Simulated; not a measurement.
# Cu3Pt: the cost of one run

Computed with an electronic-structure code (DFT PBEsol, scalar-relativistic, plane waves, PAW, unless a step's input says otherwise).

2 further runs of the same task are left out: 2 set aside as unsound or not needed. Runs told in other sessions of the task aren't counted.

**1. The structure to begin with**

Symmetry: Pm-3m, No. 221, cubic system. The conventional cell has a = 3.667 Å, b = 3.667 Å, c = 3.667 Å, α = 90.00°, β = 90.00°, γ = 90.00°. Cu (site symmetry 4/mmm) is surrounded by 8 Cu at 2.59 Å and 4 Pt at 2.59 Å. Pt (site symmetry m-3m) is surrounded by 12 Cu at 2.59 Å.

As a file:

```
CELL_PARAMETERS angstrom
3.66732 0.00000 0.00000
0.00000 3.66732 0.00000
0.00000 0.00000 3.66732
ATOMIC_POSITIONS crystal
Cu 0.00000 0.50000 0.50000
Cu 0.50000 0.00000 0.50000
Cu 0.50000 0.50000 0.00000
Pt 0.00000 0.00000 0.00000
```

It is the result of an earlier relaxation at this level (volume 12.33 Å³/atom; gap on the mesh: none (metal)).

**2. Relaxing at 5 GPa**

At a set pressure the run lowers the enthalpy E + PV, so the energy alone may rise along the way.

input.yaml

```yaml
crystal:
  lattice:
    - [3.6673249055, 0.0, 0.0]
    - [0.0, 3.6673249055, 0.0]
    - [0.0, 0.0, 3.6673249055]
  atoms:
    - { symbol: Cu, position: [0.0, 0.5, 0.5] }
    - { symbol: Cu, position: [0.5, 0.0, 0.5] }
    - { symbol: Cu, position: [0.5, 0.5, 0.0] }
    - { symbol: Pt, position: [0.0, 0.0, 0.0] }
basis:
  ecutwfc: 420
kpoints:
  mp_grid: { grid: [12, 12, 12] }
hamiltonian:
  xc: pbesol
scf:
  occupations: { method: fermi_dirac, width: 0.15 }
output:
  forces: true
  stress: true
  eigenvalues: true
  write_density: true
  write_potential: true
  elf: true
  volumetric_format: npy
relax:
  adjacent_minimum: "off"
  f_tol: 0.001
  max_steps: 60
  cell: { stress_tol: 0.02, p_target: 5.0 }
```

On the command line:

```sh
dft run input.yaml --threads 1 --pin off --max-ram 3072MiB --backend cpu --events-out ev --progress --plain --runs-dir out
```

What time and memory should one allow on 1 thread of Arm Neoverse V2, shared host?

About 53 s, with a peak of 0.43 GiB.
